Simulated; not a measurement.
# CsBiSb: one candidate structure, part 3 of 4

Where does CsBiSb go from the start given, MnVAs type (P4/nmm, No. 129)?

DFT PBE, scalar-relativistic, plane waves, PAW.

## (4) Full relaxation

input.yaml reads:

```yaml
crystal:
  lattice:
    - [5.028797587, 0.0, 0.0]
    - [0.0, 5.028797587, 0.0]
    - [0.0, 0.0, 8.8838843053]
  atoms:
    - { symbol: Cs, position: [0.0, 0.0, 0.0] }
    - { symbol: Cs, position: [0.5, 0.5, 0.0] }
    - { symbol: Sb, position: [0.0, 0.5, 0.6736528827] }
    - { symbol: Sb, position: [0.5, 0.0, 0.3263471173] }
    - { symbol: Bi, position: [0.0, 0.5, 0.3391678997] }
    - { symbol: Bi, position: [0.5, 0.0, 0.6608321003] }
basis:
  ecutwfc: 420
kpoints:
  mp_grid: { grid: [8, 8, 4] }
hamiltonian:
  xc: pbe
scf:
  occupations: { method: gaussian, width: 0.1 }
output:
  forces: true
  stress: true
  eigenvalues: true
relax:
  adjacent_minimum: "off"
  f_tol: 0.01
  max_steps: 80
  cell: { stress_tol: 0.05 }
```

Run with:

```
dft run input.yaml --threads 1 --pin off --max-ram 2560MiB --backend cpu --events-out ev --progress --plain --runs-dir out
```

The log of the run:

```text
Warning: RAYON_NUM_THREADS=1 ignored (pool sized by the plan → 1); use --threads N
Engine: dft, aarch64-unknown-linux-gnu
Pseudopotentials: kind: paw
Pseudopotential: Cs, paw, valence charge 9, recommended cutoff 420 eV (normal), Cs.paw
Pseudopotential: Sb, paw, valence charge 15, recommended cutoff 420 eV (normal), Sb.paw
Pseudopotential: Bi, paw, valence charge 15, recommended cutoff 420 eV (normal), Bi.paw
Functional definition: PBE
  parameter kappa = 0.804
  parameter beta = 0.06672455060314922
  exchange = pbe_x(kappa = kappa, mu = beta*pi^2/3)
  correlation = pbe_c(beta = beta)
Crystal: 6 atoms, lattice volume = 224.663 Å³
Basis set: ecut = 420 eV, 4377 PW (Γ), exchange–correlation on 72×72×120 points (8 copies of the dense FFT grid, shifted against one another)
Bands: 47, of which v1, the nominal top of the filled ones, is band 39 counted from 1 (38 counted from 0)
Symmetry: 16 space group operations
Space group: P4/nmm (ITA 129), of the structure as read, at distance tolerance 6.1e-5 Å
k-points: 45 of 256
Non-local potential: Cs, projectors of the file, l = 0: 3, l = 1: 2, l = 2: 2, l = 3: 2
Non-local potential: Sb, projectors of the file, l = 0: 2, l = 1: 2, l = 2: 2, l = 3: 2
Non-local potential: Bi, projectors of the file, l = 0: 2, l = 1: 2, l = 2: 2, l = 3: 2
PAW form: soft (Blöchl's): semilocal exchange-correlation on the pseudo side does not see the compensation charge
PAW one-centre angular grid: Cs, 194 points (default); XC on 64 Gauss nodes
PAW one-centre angular grid: Sb, 590 points (default); XC on 64 Gauss nodes
PAW one-centre angular grid: Bi, 590 points (default); XC on 64 Gauss nodes
Initial density: superposition of atomic densities (neutral atoms: chi_scale 0, normalization atom), corrected by the library's trained network
Initial wavefunctions: pseudopotential atomic-orbital guess
Functional: x = pbe(κ = 0.804, μ = 0.2195149727645171), c = pbe(β = 0.06672455060314922)
SCF iter   1: F=—  HF=-49103.549635 eV  |F-HF|=—  |Δ(HF+E_count)|=         —  Δρ=1.71e-3  dr2=2.80e-2  ethr=1.77e-3  ⟨swp⟩=11.0  Hψ=10235  notcnv=0
preconditioner: auto → Kerker (q_TF=auto, 2.287 Å⁻¹)  [metal: Δε(μ)=0.015 eV  Ē_g=8.585 eV  σ=0.100 eV  W_gap=0.08  n_scr=46 (ndim 8)  ℏωp=14.4 eV  f_vac=0.002  D(μ)=3.83/eV (n_scr^D=16)]
SCF iter   2: F=—  HF=-49103.547553 eV  |F-HF|=—  |Δ(HF+E_count)|=   2.08e-3  Δρ=9.70e-4  dr2=7.90e-3  ethr=3.59e-5  ⟨swp⟩=2.0  Hψ=3278  notcnv=0
SCF iter   3: F=—  HF=-49103.547229 eV  |F-HF|=—  |Δ(HF+E_count)|=   3.24e-4  Δρ=3.36e-4  dr2=1.25e-3  ethr=1.01e-5  ⟨swp⟩=2.0  Hψ=2569  notcnv=0
SCF iter   4: F=—  HF=-49103.547172 eV  |F-HF|=—  |Δ(HF+E_count)|=   5.71e-5  Δρ=1.93e-4  dr2=4.91e-4  ethr=1.60e-6  ⟨swp⟩=1.5  Hψ=2167  notcnv=0
SCF iter   5: F=—  HF=-49103.547120 eV  |F-HF|=—  |Δ(HF+E_count)|=   5.17e-5  Δρ=4.93e-5  dr2=3.01e-5  ethr=6.30e-7  ⟨swp⟩=2.0  Hψ=2398  notcnv=0
SCF iter   6: F=—  HF=-49103.547109 eV  |F-HF|=—  |Δ(HF+E_count)|=   1.13e-5  Δρ=2.35e-5  dr2=8.52e-6  ethr=3.86e-8  ⟨swp⟩=2.0  Hψ=2664  notcnv=0
SCF iter   7: F=—  HF=-49103.547108 eV  |F-HF|=—  |Δ(HF+E_count)|=   7.49e-7  Δρ=8.27e-6  dr2=3.38e-7  ethr=1.09e-8  ⟨swp⟩=2.0  Hψ=2421  notcnv=0
SCF iter   8: F=-49103.547108 eV  HF=-49103.547108 eV  |F-HF|=1.70e-8  |Δ(HF+E_count)|=   1.38e-7  Δρ=3.08e-6  dr2=3.14e-8  ethr=1.28e-10  ⟨swp⟩=11.4  Hψ=11041  notcnv=0
SCF 1 converged in 8 iterations: F = -49103.547108 eV  dr2 = 3.14e-8
relax step   1: F+E_penalty+E_count = -49103.54710849 eV  Δ(F+E_penalty+E_count) = +0.000e0 eV  max|allowed force component| = 2.311e-1 eV/Å  Δτ_max = 0.0000 Å  P = -0.082 GPa  Ω = 224.663 Å³  (8 SCF iters, dr2 threshold 1.00e-7 eV, accepted)
Crystal: 6 atoms, lattice volume = 225.039 Å³
Basis set: ecut = 420 eV, 4385 PW (Γ), exchange–correlation on 72×72×120 points (8 copies of the dense FFT grid, shifted against one another)
Initial density: handed on by an earlier stage of this run
Initial wavefunctions: those handed on with the density
iter 1 solved again at ethr=1.20e-5 eV; its pass at ethr=3.10e-3 eV (dr2=9.38e-3 eV) is discarded
SCF iter   1: F=—  HF=-49103.573980 eV  |F-HF|=—  |Δ(HF+E_count)|=         —  Δρ=1.17e-3  dr2=9.34e-3  ethr=1.20e-5  ⟨swp⟩=2.0  Hψ=11325  notcnv=0
preconditioner: auto → Kerker (q_TF=auto, 2.287 Å⁻¹)  [metal: Δε(μ)=0.017 eV  Ē_g=8.592 eV  σ=0.100 eV  W_gap=0.09  n_scr=46 (ndim 8)  ℏωp=14.4 eV  f_vac=0.001  D(μ)=3.94/eV (n_scr^D=20)]
SCF iter   2: F=—  HF=-49103.572914 eV  |F-HF|=—  |Δ(HF+E_count)|=   1.07e-3  Δρ=7.32e-4  dr2=5.28e-3  ethr=1.20e-5  ⟨swp⟩=1.0  Hψ=2115  notcnv=0
SCF iter   3: F=—  HF=-49103.571795 eV  |F-HF|=—  |Δ(HF+E_count)|=   1.12e-3  Δρ=1.91e-4  dr2=4.13e-4  ethr=6.77e-6  ⟨swp⟩=2.0  Hψ=2536  notcnv=0
SCF iter   4: F=—  HF=-49103.571757 eV  |F-HF|=—  |Δ(HF+E_count)|=   3.81e-5  Δρ=6.44e-5  dr2=2.49e-5  ethr=5.29e-7  ⟨swp⟩=2.0  Hψ=2854  notcnv=0
SCF iter   5: F=—  HF=-49103.571758 eV  |F-HF|=—  |Δ(HF+E_count)|=   6.02e-7  Δρ=2.09e-5  dr2=2.08e-6  ethr=3.20e-8  ⟨swp⟩=2.3  Hψ=3331  notcnv=0
SCF iter   6: F=-49103.571758 eV  HF=-49103.571758 eV  |F-HF|=5.78e-8  |Δ(HF+E_count)|=   3.89e-7  Δρ=8.87e-6  dr2=2.84e-7  ethr=7.69e-10  ⟨swp⟩=8.7  Hψ=10301  notcnv=0
SCF 2 converged in 6 iterations: F = -49103.571758 eV  dr2 = 2.84e-7
relax step   2: F+E_penalty+E_count = -49103.57175831 eV  Δ(F+E_penalty+E_count) = -2.465e-2 eV  max|allowed force component| = 1.102e-2 eV/Å  Δτ_max = 0.0246 Å  P = +0.177 GPa  Ω = 225.039 Å³  energy of the carried Pulay correction = -4.086e-5 eV  (6 SCF iters, dr2 threshold 6.00e-7 eV, accepted)
Crystal: 6 atoms, lattice volume = 227.649 Å³
Basis set: ecut = 420 eV, 4421 PW (Γ), exchange–correlation on 72×72×120 points (8 copies of the dense FFT grid, shifted against one another)
iter 1 solved again at ethr=5.00e-5 eV; its pass at ethr=3.10e-3 eV (dr2=3.90e-2 eV) is discarded
SCF iter   1: F=—  HF=-49103.588272 eV  |F-HF|=—  |Δ(HF+E_count)|=         —  Δρ=1.23e-3  dr2=3.92e-2  ethr=5.00e-5  ⟨swp⟩=1.2  Hψ=11472  notcnv=0
preconditioner: auto → Kerker (q_TF=auto, 2.282 Å⁻¹)  [metal: Δε(μ)=0.051 eV  Ē_g=8.561 eV  σ=0.100 eV  W_gap=0.28  n_scr=46 (ndim 8)  ℏωp=14.4 eV  f_vac=0.002  D(μ)=3.54/eV (n_scr^D=16)]
SCF iter   2: F=—  HF=-49103.585300 eV  |F-HF|=—  |Δ(HF+E_count)|=   2.97e-3  Δρ=8.69e-4  dr2=2.17e-2  ethr=5.00e-5  ⟨swp⟩=1.0  Hψ=2115  notcnv=0
SCF iter   3: F=—  HF=-49103.581800 eV  |F-HF|=—  |Δ(HF+E_count)|=   3.50e-3  Δρ=2.69e-4  dr2=1.50e-3  ethr=2.78e-5  ⟨swp⟩=2.0  Hψ=2355  notcnv=0
SCF iter   4: F=—  HF=-49103.581585 eV  |F-HF|=—  |Δ(HF+E_count)|=   2.15e-4  Δρ=1.16e-4  dr2=7.06e-5  ethr=1.92e-6  ⟨swp⟩=2.0  Hψ=3033  notcnv=0
SCF iter   5: F=—  HF=-49103.581604 eV  |F-HF|=—  |Δ(HF+E_count)|=   1.89e-5  Δρ=3.30e-5  dr2=4.99e-6  ethr=9.05e-8  ⟨swp⟩=2.0  Hψ=3314  notcnv=0
SCF iter   6: F=—  HF=-49103.581607 eV  |F-HF|=—  |Δ(HF+E_count)|=   2.87e-6  Δρ=1.37e-5  dr2=8.57e-7  ethr=6.40e-9  ⟨swp⟩=2.0  Hψ=3883  notcnv=0
SCF iter   7: F=-49103.581607 eV  HF=-49103.581607 eV  |F-HF|=2.74e-8  |Δ(HF+E_count)|=   6.38e-7  Δρ=4.69e-6  dr2=1.13e-7  ethr=5.73e-10  ⟨swp⟩=8.8  Hψ=9525  notcnv=0
SCF 3 converged in 7 iterations: F = -49103.581607 eV  dr2 = 1.13e-7
relax step   3: F+E_penalty+E_count = -49103.58160748 eV  Δ(F+E_penalty+E_count) = -9.849e-3 eV  max|allowed force component| = 3.989e-2 eV/Å  Δτ_max = 0.0040 Å  P = +0.060 GPa  Ω = 227.649 Å³  energy of the carried Pulay correction = -3.224e-4 eV  (7 SCF iters, dr2 threshold 4.47e-7 eV, accepted)
Crystal: 6 atoms, lattice volume = 228.284 Å³
Basis set: ecut = 420 eV, 4429 PW (Γ), exchange–correlation on 72×72×120 points (8 copies of the dense FFT grid, shifted against one another)
iter 1 solved again at ethr=2.02e-6 eV; its pass at ethr=3.10e-3 eV (dr2=1.58e-3 eV) is discarded
SCF iter   1: F=—  HF=-49103.582344 eV  |F-HF|=—  |Δ(HF+E_count)|=         —  Δρ=2.84e-4  dr2=1.69e-3  ethr=2.02e-6  ⟨swp⟩=2.9  Hψ=10109  notcnv=0
preconditioner: auto → Kerker (q_TF=auto, 2.281 Å⁻¹)  [metal: Δε(μ)=0.019 eV  Ē_g=8.547 eV  σ=0.100 eV  W_gap=0.11  n_scr=46 (ndim 8)  ℏωp=14.3 eV  f_vac=0.002  D(μ)=3.67/eV (n_scr^D=16)]
SCF iter   2: F=—  HF=-49103.582205 eV  |F-HF|=—  |Δ(HF+E_count)|=   1.40e-4  Δρ=1.83e-4  dr2=8.24e-4  ethr=2.02e-6  ⟨swp⟩=1.0  Hψ=2115  notcnv=0
SCF iter   3: F=—  HF=-49103.582072 eV  |F-HF|=—  |Δ(HF+E_count)|=   1.32e-4  Δρ=5.76e-5  dr2=5.03e-5  ethr=1.06e-6  ⟨swp⟩=2.0  Hψ=2657  notcnv=0
SCF iter   4: F=—  HF=-49103.582081 eV  |F-HF|=—  |Δ(HF+E_count)|=   9.01e-6  Δρ=2.84e-5  dr2=4.65e-6  ethr=6.45e-8  ⟨swp⟩=2.0  Hψ=3123  notcnv=0
SCF iter   5: F=—  HF=-49103.582082 eV  |F-HF|=—  |Δ(HF+E_count)|=   8.82e-8  Δρ=9.25e-6  dr2=3.92e-7  ethr=5.96e-9  ⟨swp⟩=2.1  Hψ=2936  notcnv=0
SCF iter   6: F=-49103.582082 eV  HF=-49103.582082 eV  |F-HF|=3.66e-8  |Δ(HF+E_count)|=   1.90e-7  Δρ=3.62e-6  dr2=6.10e-8  ethr=1.28e-10  ⟨swp⟩=7.5  Hψ=10228  notcnv=0
SCF 4 converged in 6 iterations: F = -49103.582082 eV  dr2 = 6.10e-8
relax step   4: F+E_penalty+E_count = -49103.58208178 eV  Δ(F+E_penalty+E_count) = -4.743e-4 eV  max|allowed force component| = 1.538e-3 eV/Å  Δτ_max = 0.0067 Å  P = -0.010 GPa  Ω = 228.284 Å³  energy of the carried Pulay correction = -3.904e-4 eV  (6 SCF iters, dr2 threshold 9.95e-8 eV, accepted)
Initial wavefunctions: pseudopotential atomic-orbital guess (no wavefunctions were taken with the density)
iter 1 solved again at ethr=4.17e-6 eV; its pass at ethr=3.10e-3 eV (dr2=3.26e-3 eV) is discarded
SCF iter   1: F=—  HF=-49103.581941 eV  |F-HF|=—  |Δ(HF+E_count)|=         —  Δρ=1.08e-4  dr2=1.02e-6  ethr=4.17e-6  ⟨swp⟩=2.9  Hψ=14486  notcnv=0
eigensolver tolerance schedule: the retry pair's looser diagonalisation over-reported the residual by 3193.81 of it (diagonalisation noise at an unbounded share of the residual, at the tolerance the schedule requests for it); recorded, not acted on — ethr = c·dr2/N_el stays at c = 1.0e-1
preconditioner: auto → Kerker (q_TF=auto, 2.281 Å⁻¹)  [metal: Δε(μ)=0.028 eV  Ē_g=8.540 eV  σ=0.100 eV  W_gap=0.15  n_scr=46 (ndim 8)  ℏωp=14.3 eV  f_vac=0.002  D(μ)=3.71/eV (n_scr^D=16)]
SCF iter   2: F=—  HF=-49103.582284 eV  |F-HF|=—  |Δ(HF+E_count)|=   3.43e-4  Δρ=5.44e-5  dr2=2.58e-7  ethr=1.31e-9  ⟨swp⟩=3.6  Hψ=5338  notcnv=0
SCF iter   3: F=—  HF=-49103.582375 eV  |F-HF|=—  |Δ(HF+E_count)|=   9.10e-5  Δρ=2.36e-5  dr2=6.70e-8  ethr=3.30e-10  ⟨swp⟩=2.3  Hψ=3046  notcnv=0
SCF iter   4: F=—  HF=-49103.582396 eV  |F-HF|=—  |Δ(HF+E_count)|=   2.08e-5  Δρ=1.25e-6  dr2=7.69e-9  ethr=8.59e-11  ⟨swp⟩=2.1  Hψ=2913  notcnv=0
SCF iter   5: F=—  HF=-49103.582396 eV  |F-HF|=—  |Δ(HF+E_count)|=   1.02e-8  Δρ=4.44e-7  dr2=1.09e-9  ethr=9.86e-12  ⟨swp⟩=2.0  Hψ=3139  notcnv=0
SCF iter   6: F=—  HF=-49103.582396 eV  |F-HF|=—  |Δ(HF+E_count)|=  9.09e-10  Δρ=1.87e-7  dr2=1.50e-10  ethr=1.39e-12  ⟨swp⟩=2.0  Hψ=3050  notcnv=0
SCF iter   7: F=-49103.582396 eV  HF=-49103.582396 eV  |F-HF|=2.91e-11  |Δ(HF+E_count)|=  7.28e-12  Δρ=4.46e-8  dr2=1.99e-11  ethr=1.00e-12  ⟨swp⟩=6.6  Hψ=8904  notcnv=0
SCF 5 converged in 7 iterations: F = -49103.582396 eV  dr2 = 1.99e-11
relax step   5: F+E_penalty+E_count = -49103.58239580 eV  Δ(F+E_penalty+E_count) = -3.140e-4 eV  max|allowed force component| = 1.517e-3 eV/Å  Δτ_max = 0.0000 Å  P = -0.011 GPa  Ω = 228.284 Å³  stress off target by 2.40e-2 GPa  SCF on the basis re-selected at this cell (its energy is not comparable with the rows above)  (7 SCF iters)
basis re-selected at this cell: Δ(F+E_penalty+E_count) = -3.140e-4 eV, ΔP = -0.001 GPa vs the last step (what re-selecting the basis moved, of the pressure what is left beyond the Pulay correction that the steps carried, after the strain that the cell walked since its last selection, with what the two solves' SCF thresholds leave and, on support functions, any second-order correction that the steps lacked; it is no measure of the basis error at this ecutwfc). This SCF's stress stands 2.40e-2 GPa from its target on what of the cell is left free (relax.cell.stress_tol is 5.00e-2 GPa) and its largest allowed force component is 1.52e-3 eV/Å (relax.f_tol is 1.00e-2 eV/Å): within both
SCF converged after 7 iterations
Free energy (F): -49103.582396 eV
Harris-Foulkes:  -49103.582396 eV  (|F-HF|=2.91e-11)
Internal energy: -49103.563860 eV  (E = F + TS)
E sigma→0 (E₀):  -49103.573128 eV
Entropy (-TS):   -0.018536 eV (-3.089 meV/atom)
Fermi energy:    8.653621 eV
--- Per-component energies (eV) ---
  E_band       = -685.719742
  E_kinetic    = 1302.892638
  E_local      = -7554.367055  (includes V_loc(G=0)·N_el)
  E_nonlocal   = 1903.419741
  E_hartree    = 2999.278227
  E_xc         = -926.865424
  E_vxc        = -732.613419  (∫ρ·V_xc dr)
  E_paw        = -40611.223836  (= ΣΔE_a)
  E_vpaw       = -1603.606995  (= ΣTr[D̂ρ^β])
  E_aug_tail   = -0.000876  (compensation charges beyond the density's cutoff)
  E_ewald      = -6216.697276
  E_smearing   = -0.018536  (= −TS)
  E_closure    = -0.000000  (closes the sum)
  Σ components = -49103.582396   (vs F -49103.582396, Δ=0.00e0)
--- Forces (eV/Å), atoms counted from 1 ---
  atom   1  Cs     0.00000000     0.00000000     0.00000000
  atom   2  Cs     0.00000000     0.00000000    -0.00000000
  atom   3  Sb     0.00000000     0.00000000    -0.00101151
  atom   4  Sb     0.00000000     0.00000000     0.00101151
  atom   5  Bi     0.00000000     0.00000000     0.00151736
  atom   6  Bi     0.00000000     0.00000000    -0.00151736
  max |Σ_I F_I| component: 8.81e-20 eV/Å
--- Stress (GPa, compression-positive) ---
       -0.004255       0.000000       0.000000
        0.000000      -0.004255       0.000000
        0.000000       0.000000      -0.024036
  P = ⅓ Tr σ = -0.0108 GPa (-0.108 kbar)
--- Band table (eV; the first three rows and the last of 45) ---
  k-point 0: bands = ["-20.3596", "-20.3594", "-20.3377", "-20.3377", "-20.3367", "-20.3367", "-20.3024", "-20.3021", "-20.2982", "-20.2975", "-14.9161", "-14.3971", "-14.2936", "-14.2844", "-14.2554", "-14.2554", "-14.2506", "-14.2506", "-14.2037", "-14.2023", "-14.1987", "-14.1947", "-3.1232", "-2.5832", "-2.4596", "-2.4596", "-1.3196", "-1.0601", "-0.7571", "-0.7571", "0.1850", "1.0324", "4.7855", "5.9153", "5.9153", "6.1479", "6.8245", "6.8245", "9.4868", "9.9291", "10.0096", "10.0096", "10.0788", "10.2837", "10.9151", "11.0267", "11.0267"]
  k-point 1: bands = ["-20.3596", "-20.3594", "-20.3377", "-20.3377", "-20.3367", "-20.3367", "-20.3024", "-20.3021", "-20.2982", "-20.2975", "-14.9161", "-14.3971", "-14.2930", "-14.2849", "-14.2554", "-14.2554", "-14.2507", "-14.2507", "-14.2052", "-14.2010", "-14.1988", "-14.1947", "-3.2773", "-2.4592", "-2.4592", "-2.2787", "-1.3620", "-1.0602", "-0.7570", "-0.7570", "-0.0426", "1.0216", "5.1721", "5.7817", "5.7817", "6.4462", "7.0675", "7.0675", "8.5212", "8.9919", "9.9222", "9.9222", "10.0802", "10.5946", "11.1023", "11.1636", "11.1636"]
  k-point 2: bands = ["-20.3596", "-20.3594", "-20.3377", "-20.3377", "-20.3367", "-20.3367", "-20.3024", "-20.3021", "-20.2982", "-20.2975", "-14.9161", "-14.3970", "-14.2924", "-14.2856", "-14.2554", "-14.2554", "-14.2507", "-14.2507", "-14.2060", "-14.2002", "-14.1988", "-14.1948", "-3.3742", "-2.4589", "-2.4589", "-1.9509", "-1.4706", "-1.0603", "-0.7569", "-0.7569", "-0.2696", "1.0061", "5.6728", "5.6829", "5.6829", "6.9548", "7.2905", "7.2905", "7.8272", "8.0104", "9.8531", "9.8531", "10.0817", "10.8645", "11.0140", "11.0140", "11.4576"]
  k-point 44: bands = ["-20.3593", "-20.3593", "-20.3379", "-20.3379", "-20.3368", "-20.3368", "-20.3017", "-20.3017", "-20.2980", "-20.2980", "-14.6517", "-14.6517", "-14.2886", "-14.2886", "-14.2564", "-14.2564", "-14.2455", "-14.2455", "-14.2022", "-14.2022", "-14.1986", "-14.1986", "-2.9849", "-2.9849", "-2.2437", "-2.2437", "-1.4218", "-1.4218", "-0.5174", "-0.5174", "0.3372", "0.3372", "4.9272", "4.9272", "5.6571", "5.6571", "5.8908", "5.8908", "10.3780", "10.3780", "10.7486", "10.7486", "10.9229", "10.9229", "11.8012", "11.8012", "12.5564"]
--- Relaxed structure (4 steps of the walk, 4 accepted, 1 SCFs on fresh bases) ---
  F+E_penalty+E_count = -49103.58239580 eV   max|allowed force component| = 1.517e-3 eV/Å   (the final SCF, on the basis selected at the relaxed cell)
  cell:  # Å, volume = 228.2839 Å³
    - [5.124425445367308, -6.372662188349276e-34, 0.0]
    - [-6.372662188349276e-34, 5.124425445367308, 0.0]
    - [0.0, 0.0, 8.693304803466447]
  atoms:
    - { symbol: Cs, position: [6.442220779060808e-36, -1.1968131490853166e-36, -2.4408291130911838e-20] }
    - { symbol: Cs, position: [0.5, 0.5, -2.4408291130911838e-20] }
    - { symbol: Sb, position: [5.7690133827003184e-36, 0.5, 0.6727660284904236] }
    - { symbol: Sb, position: [0.5, 1.196813149085327e-36, 0.3272339715095764] }
    - { symbol: Bi, position: [-4.5722002336149915e-36, 0.5, 0.3409070350307729] }
    - { symbol: Bi, position: [0.5, 1.196813149085327e-36, 0.659092964969227] }
```

It took 3.1 min on 1 thread of Arm Neoverse V1, shared host; peak memory 0.69 GiB.

The steps of the relaxation:

| step | E - E(step 1) (eV/cell) | largest force component (eV/Å) | pressure (GPa) | volume (Å³) |
| --- | --- | --- | --- | --- |
| 1 | 0.0000 | 0.2311 | -0.08 | 224.66 |
| 2 | -0.0246 | 0.0110 | 0.18 | 225.04 |
| 3 | -0.0345 | 0.0399 | 0.06 | 227.65 |
| 4 | -0.0350 | 0.0015 | -0.01 | 228.28 |
| 5 | -0.0353 | 0.0015 | -0.01 | 228.28 |

Step 1 is the start. Step 5 repeats the geometry before it on a plane-wave basis chosen anew for that cell, so its energy need not be comparable with the rows above.

|  | before | after | change |
| --- | --- | --- | --- |
| a (Å) | 5.029 | 5.124 | +1.9 % |
| b (Å) | 5.029 | 5.124 | +1.9 % |
| c (Å) | 8.884 | 8.693 | -2.1 % |
| volume (Å³/atom) | 37.44 | 38.05 | +1.6 % |
| shortest distance (Å) | 2.972 | 2.885 | -2.9 % |
| space group (0.01 Å) | P4/nmm | P4/nmm | same |

The run keeps the 16 symmetry operations of the start, so it could not have lowered the symmetry.

## (5) Changed: xc_grid 3, dispersion d4

input.yaml reads:

```yaml
crystal:
  lattice:
    - [5.1244254454, 0.0, 0.0]
    - [0.0, 5.1244254454, 0.0]
    - [0.0, 0.0, 8.6933048035]
  atoms:
    - { symbol: Cs, position: [0.0, 0.0, 0.0] }
    - { symbol: Cs, position: [0.5, 0.5, 0.0] }
    - { symbol: Sb, position: [0.0, 0.5, 0.6727660285] }
    - { symbol: Sb, position: [0.5, 0.0, 0.3272339715] }
    - { symbol: Bi, position: [0.0, 0.5, 0.340907035] }
    - { symbol: Bi, position: [0.5, 0.0, 0.659092965] }
basis:
  ecutwfc: 420
  xc_grid: 3
kpoints:
  mp_grid: { grid: [8, 8, 4] }
hamiltonian:
  xc: pbe
  dispersion: d4
scf:
  occupations: { method: gaussian, width: 0.1 }
output:
  forces: true
  eigenvalues: true
  stress: true
```

Run with:

```
dft run input.yaml --threads 1 --pin off --max-ram 2560MiB --backend cpu --events-out ev --progress --plain --runs-dir out
```

The log of the run, cut to the lines that bear on the results:

```text
Warning: RAYON_NUM_THREADS=1 ignored (pool sized by the plan → 1); use --threads N
[...]
[... 5 set-up lines as earlier in the session ...]
[...]
Crystal: 6 atoms, lattice volume = 228.284 Å³
[...]
  atom   3  Sb    -0.00000000     0.00000000    -0.04813023
  atom   4  Sb     0.00000000     0.00000000     0.04813023
  atom   5  Bi     0.00000000     0.00000000     0.05172252
  atom   6  Bi    -0.00000000     0.00000000    -0.05172252
[...]
--- Stress (GPa, compression-positive) ---
       -1.373975      -0.000000      -0.000000
       -0.000000      -1.373975      -0.000000
       -0.000000      -0.000000      -1.297959
  P = ⅓ Tr σ = -1.3486 GPa (-13.486 kbar)
--- Band table (eV; the first three rows and the last of 45) ---
[...]
```

Run time: 34 s. Hardware: 1 thread of Arm Neoverse V1, shared host; peak memory 0.71 GiB.

```csv
run,ending,energy change,pressure (GPa),gap (eV),force (eV/Å),cycles,time
step 4,converged,0,0.0,0.00,0.00,-,3.1 min
variant,converged,-318.7 meV/atom (offset of the dispersion model),-1.3,0.00,0.05,9,34 s
```

Changing the numerical grids and dispersion term moves the energy by -318.7 meV/atom, and the pressure goes from 0.0 to -1.3 GPa and the largest force goes from 0.00 to 0.05 eV/Å.

[end of part 3 of 4]
